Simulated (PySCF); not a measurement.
**CH2I2 (SMILES ICI): levels of theory compared**

We compute a comparison of 6 runs (HF/3-21G, B2PLYP/def2-SVP, B3LYP/def2-SVP, BHLYP/def2-SVP, wB97M-V/def2-SVP, wB97X/def2-SVP) of CH2I2. The job is set up through a Python script.

The results are computed with PySCF 2.14.0.

5 further runs of the same task are left out: 5 set aside as unsound or not needed.

**1. The system as given**

CH2I2: 5 atoms, total charge 0, spin state singlet. SMILES: `ICI`. Geometry: relaxed at PBE0-D4/def2-TZVP.

Bond lengths: I1–C2 2.122 Å, C2–I3 2.122 Å, C2–H4 1.084 Å, C2–H5 1.084 Å. Angles: I1–C2–I3 115.2°, I1–C2–H4 107.5°, I1–C2–H5 107.5°, I3–C2–H4 107.5°, I3–C2–H5 107.5°, H4–C2–H5 111.7°.

**2. A single-point energy at HF/3-21G (run 1)**

Contents of job.py:

```python
# ICI
from pyscf import gto

system = gto.M(
    atom='''
I     -0.649400    -0.998600     1.624400
C     -0.133200     0.090700    -0.122200
I      1.923900     0.045000    -0.642100
H     -0.403500     1.126400     0.047700
H     -0.688000    -0.337100    -0.949100
''',
    basis='3-21g',
    max_memory=1860,
    verbose=3,
    spin=0,
)

calc0 = system.RHF()
calc0.conv_tol = 1e-10
calc0.kernel()
if not calc0.converged:
    calc0 = calc0.newton().run(calc0.mo_coeff, calc0.mo_occ)

energy = calc0.e_tot
print('Final energy', energy)
```

On the command line:

```sh
$ OMP_NUM_THREADS=1 python job.py
```

Standard output:

```text
converged SCF energy = -13813.4151521772
Final energy -13813.415152177231
```

Run time: 1.6 s. Hardware: 1 thread of Arm Neoverse V1, shared host; peak memory 0.15 GiB.

**3. The energy at B2PLYP/def2-SVP (core potential) (run 2)**

Contents of start.xyz:

```xyz
5
CH2I2
I     -0.649400    -0.998600     1.624400
C     -0.133200     0.090700    -0.122200
I      1.923900     0.045000    -0.642100
H     -0.403500     1.126400     0.047700
H     -0.688000    -0.337100    -0.949100
```

Contents of input.py:

```python
from pyscf import gto, dft, mp

mol = gto.M(
    atom='start.xyz',
    verbose=3,
    ecp={'I': 'def2-svp'},
    spin=0,
    basis='def2-svp',
    max_memory=1860,
)

ks = dft.RKS(mol)
ks.xc = '0.53*HF + 0.47*B88, 0.73*LYP'
ks.conv_tol = 1e-10
ks.grids.level = 5
ks.kernel()
if not ks.converged:
    ks = ks.newton().run(ks.mo_coeff, ks.mo_occ)

pt = mp.MP2(ks, frozen=9).run()
etot = ks.e_tot + 0.27 * pt.e_corr
print('PT2 part  %.8f' % (0.27 * pt.e_corr))
print('E = %.10f Eh' % etot)
```

On the command line:

```sh
$ OMP_NUM_THREADS=1 python input.py
```

Standard output:

```text
converged SCF energy = -633.925793905738
E(RMP2) = -634.399554293808  E_corr = -0.473760388070289
E(SCS-RMP2) = -634.37999250395  E_corr = -0.454198598211751
PT2 part  -0.12791530
E = -634.0537092105 Eh
```

Run time: 15 s. Hardware: 1 thread of Arm Neoverse V1, shared host; peak memory 0.39 GiB.

Runs 3 to 5 aren't shown in full; the table further down has their settings and results.

**4. A single-point energy at wB97X/def2-SVP (core potential) (run 6)**

Contents of input.py:

```python
from pyscf import gto, dft

mol = gto.Mole()
mol.atom = [
    ('I', (-0.649400, -0.998600, 1.624400)),
    ('C', (-0.133200, 0.090700, -0.122200)),
    ('I', (1.923900, 0.045000, -0.642100)),
    ('H', (-0.403500, 1.126400, 0.047700)),
    ('H', (-0.688000, -0.337100, -0.949100)),
]
mol.verbose = 4
mol.basis = 'def2-svp'
mol.charge = 0
mol.ecp = {'I': 'def2-svp'}
mol.max_memory = 1860
mol.build()

ks = dft.RKS(mol)
ks.xc = 'wb97x'
ks.grids.level = 5
ks.conv_tol = 1e-10
ks.kernel()
if not ks.converged:
    ks = ks.newton().run(ks.mo_coeff, ks.mo_occ)

e_final = ks.e_tot
print('Final energy', e_final)
```

On the command line:

```sh
$ OMP_NUM_THREADS=1 python input.py
```

Standard output:

```text
PySCF version 2.14.0

[... 76 lines left out ...]
converged SCF energy = -634.747638191963
Final energy -634.7476381919629
```

Wall time 22 s (1 thread of Arm Neoverse V1, shared host); peak memory 0.39 GiB.

**5. The series**

```csv
run,level,core potential,frozen core orbitals,energy (Eh),dipole moment (D),HOMO energy (eV),LUMO energy (eV),wall time
1,HF/3-21G,–,–,-13813.415152,1.38,-9.57,1.89,1.6 s
2,B2PLYP/def2-SVP (core potential),def2-svp,9,-634.053709,1.16,-8.12,-0.41,15 s
3,B3LYP/def2-SVP (core potential),def2-svp,–,-634.854732,1.10,-6.98,-1.88,15 s
4,BHLYP/def2-SVP (core potential),def2-svp,–,-634.538760,1.15,-8.20,-0.72,14 s
5,wB97M-V/def2-SVP (core potential),def2-svp,–,-634.604406,1.08,-9.35,0.35,65 s
6,wB97X/def2-SVP (core potential),def2-svp,–,-634.747638,1.08,-9.44,0.45,22 s
```

**6. Results**

```
            quantity          value
 run 6: total energy  -634.74764 Eh
run 6: dipole moment         1.08 D
  run 6: HOMO energy       -9.44 eV
  run 6: LUMO energy        0.45 eV
run 6: HOMO–LUMO gap        9.89 eV
```

The dipole moment (its size) runs from 1.08 D (wB97X/def2-SVP) to 1.38 D (HF/3-21G). The two ends differ in method and basis and core potential. The HOMO–LUMO gap runs from 5.10 eV (B3LYP/def2-SVP) to 11.46 eV (HF/3-21G). Totals of different functionals can't be ranked against each other. Some runs of one species differ in core potentials or relativity; totals across that change don't compare. In run 1 relativity is left out where basis or elements ask for it. All runs together took 2.2 min, the longest 65 s.
